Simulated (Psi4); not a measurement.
**GaH3F− ([GaFH3]-): revPBE/aug-cc-pVDZ**

What is the energy change on altering one bond length of GaH3F− ([GaFH3]-) at revPBE/aug-cc-pVDZ? 

The results are computed with Psi4 1.11.

4 further runs of the same task are left out: 4 that didn't finish.

**1. Starting point**

GaH3F− has 5 atoms, charge -1, and is taken as a singlet. SMILES: `[H][Ga-]([H])([H])[F]`. Geometry: a GFN2-xTB relaxation, a rough one for these elements and not checked as a minimum.

Bond lengths: Ga1–F2 1.780 Å, Ga1–H3 1.555 Å, Ga1–H4 1.553 Å, Ga1–H5 1.555 Å. Angles: F2–Ga1–H3 106.3°, F2–Ga1–H4 106.5°, F2–Ga1–H5 106.5°, H3–Ga1–H4 112.2°, H3–Ga1–H5 112.4°, H4–Ga1–H5 112.4°.

**2. A single-point energy at revPBE/aug-cc-pVDZ**

File fgah3.xyz:

```xyz
5
FGaH3
Ga    -0.001630     0.000950    -0.092090
F      0.012090    -0.018880     1.687450
H      1.487040     0.011700    -0.540050
H     -0.751680     1.294240    -0.514180
H     -0.745820    -1.288010    -0.541120
```

File fgah3_ase.py:

```python
import numpy as np
from ase.calculators.psi4 import Psi4
from ase.io import read

mol = read('fgah3.xyz')
calc = Psi4(atoms=mol, method='revpbe', basis='aug-cc-pVDZ', memory='1600MB', num_threads=1, charge=-1, multiplicity=1, label='fgah3')
calc.psi4.set_options({'puream': True, 'e_convergence': 1e-09, 'd_convergence': 1e-08, 'scf_type': 'pk', 'dft_radial_points': 99, 'dft_spherical_points': 590})
mol.calc = calc

print(f'energy: {mol.get_potential_energy():.6f} eV')
```

Launch:

```console
$ python fgah3_ase.py
```

fgah3.dat:

```text
[...]
  Running in c1 symmetry.
[...]
  Nuclear repulsion =  120.580453360537604
[...]
  Multiplicity = 1
[...]
  Nalpha       = 22
  Nbeta        = 22
[...]
    Number of basis functions: 86
[...]
   @RKS iter   1: -2025.19327437326820   -2.39667e+00   1.58533e-02 ADIIS/DIIS
[...]
   @RKS iter  11: -2026.36785393764194   -9.32232e-12   6.19531e-09 DIIS
[...]
    Orbital Energies [Eh]
    ---------------------
    Doubly Occupied:
       1A   -370.762283     2A    -45.137494     3A    -39.973052
       4A    -39.973049     5A    -39.972985     6A    -24.016086
       7A     -5.052025     8A     -3.375491     9A     -3.373629
      10A     -3.373621    11A     -0.801092    12A     -0.505411
      13A     -0.505387    14A     -0.502066    15A     -0.500982
      16A     -0.500970    17A     -0.208504    18A     -0.106608
      19A     -0.104400    20A     -0.104372    21A     -0.035315
      22A     -0.035124
[...]
  @RKS Final Energy: -2026.36785393764194
   => Energetics <=
    Nuclear Repulsion Energy =            120.5804533605376037
    One-Electron Energy =               -3075.0750767521649323
    Two-Electron Energy =                1014.7475571756590398
    DFT Exchange-Correlation Energy =     -86.6207877216737927
    Empirical Dispersion Energy =           0.0000000000000000
    VV10 Nonlocal Energy =                  0.0000000000000000
    Total Energy =                      -2026.3678539376419394
[...]
 Multipole Moments:
 ------------------------------------------------------------------------------------
     Multipole            Electronic (a.u.)      Nuclear  (a.u.)        Total (a.u.)
 ------------------------------------------------------------------------------------
 L = 1.  Multiply by 2.5417464519 to convert [e a0] to [Debye]
 Dipole X            :          0.0007176           -0.0050553           -0.0043377
 Dipole Y            :         -0.0128176            0.0142607            0.0014431
 Dipole Z            :          1.1675462           -1.2459248           -0.0783786
 Magnitude           :                                                    0.0785118
[...]
```

The script printed:

```text
energy: -55140.277901 eV
```

It took 12 s on 1 thread of Intel Xeon 6975P-C (Granite Rapids), shared host; peak memory 1.2 GiB.

**3. The distorted shape**

File job.in:

```
memory 1600 MB

molecule {
  -1 1
  Ga    -1.192603    -0.007650     0.266289
  F     -1.178883    -0.027480     2.045829
  H      1.487040     0.011700    -0.540050
  H     -1.942653     1.285640    -0.155801
  H     -1.936793    -1.296610    -0.182741
  units angstrom
  symmetry c1
}

set globals {
  puream true
  e_convergence 1e-09
  d_convergence 1e-08
  scf_type pk
  dft_radial_points 99
  dft_spherical_points 590
}

e_tot, wfn = energy("revpbe/aug-cc-pVDZ", return_wfn=True)
```

Launch:

```console
$ psi4 -i job.in -o job.out -n 1
```

job.out:

```text
[...]
  Running in c1 symmetry.
[...]
  Nuclear repulsion =  115.267930336131272
[...]
  Multiplicity = 1
[...]
  Nalpha       = 22
  Nbeta        = 22
[...]
    Number of basis functions: 86
[...]
   @RKS iter   1: -2024.72644655490399   -2.14356e+00   1.57754e-02 DIIS/ADIIS
[...]
   @RKS iter  14: -2026.30963286339761    1.59162e-12   1.69435e-09 DIIS
[...]
    Orbital Energies [Eh]
    ---------------------
    Doubly Occupied:
       1A   -370.824497     2A    -45.197518     3A    -40.034643
       4A    -40.032653     5A    -40.032494     6A    -24.059305
       7A     -5.112711     8A     -3.438039     9A     -3.434366
      10A     -3.432273    11A     -0.842506    12A     -0.564606
      13A     -0.564167    14A     -0.561484    15A     -0.560080
      16A     -0.558907    17A     -0.238627    18A     -0.147618
      19A     -0.143663    20A     -0.132001    21A     -0.076788
      22A     -0.007933
[...]
  @RKS Final Energy: -2026.30963286339761
   => Energetics <=
    Nuclear Repulsion Energy =            115.2679303361312719
    One-Electron Energy =               -3062.2603333691113221
    Two-Electron Energy =                1007.1799512996785779
    DFT Exchange-Correlation Energy =     -86.4971811300962656
    Empirical Dispersion Energy =           0.0000000000000000
    VV10 Nonlocal Energy =                  0.0000000000000000
    Total Energy =                      -2026.3096328633976100
[...]
 Multipole Moments:
 ------------------------------------------------------------------------------------
     Multipole            Electronic (a.u.)      Nuclear  (a.u.)        Total (a.u.)
 ------------------------------------------------------------------------------------
 L = 1.  Multiply by 2.5417464519 to convert [e a0] to [Debye]
 Dipole X            :         -3.1898115            1.1731401           -2.0166714
 Dipole Y            :         -0.0351287            0.0227685           -0.0123602
 Dipole Z            :          2.1058912           -1.6004589            0.5054324
 Magnitude           :                                                    2.0790811
[...]
```

It took 12 s on 1 thread of Intel Xeon 6975P-C (Granite Rapids), shared host; peak memory 1.2 GiB.

**4. Summary of results**

At revPBE/aug-cc-pVDZ:

| quantity | value |
| --- | --- |
| first shape: total energy | -2026.36785 Eh |
| first shape: HOMO energy | -0.96 eV |
| first shape: LUMO energy | 2.95 eV |
| first shape: HOMO–LUMO gap (to an unbound level, set by the basis) | 3.91 eV |
| distorted shape: total energy | -2026.30963 Eh |
| distorted shape: HOMO energy | -0.22 eV |
| distorted shape: LUMO energy | 2.50 eV |
| distorted shape: HOMO–LUMO gap (to an unbound level, set by the basis) | 2.72 eV |
| energy change with the Ga1–H3 bond stretched from 1.555 to 2.798 Å | 1.584 eV |

With the Ga1–H3 bond stretched from 1.555 to 2.798 Å the energy rises by 1.58 eV (37 kcal/mol). The first shape isn't relaxed at this level, so the change isn't measured from a minimum.
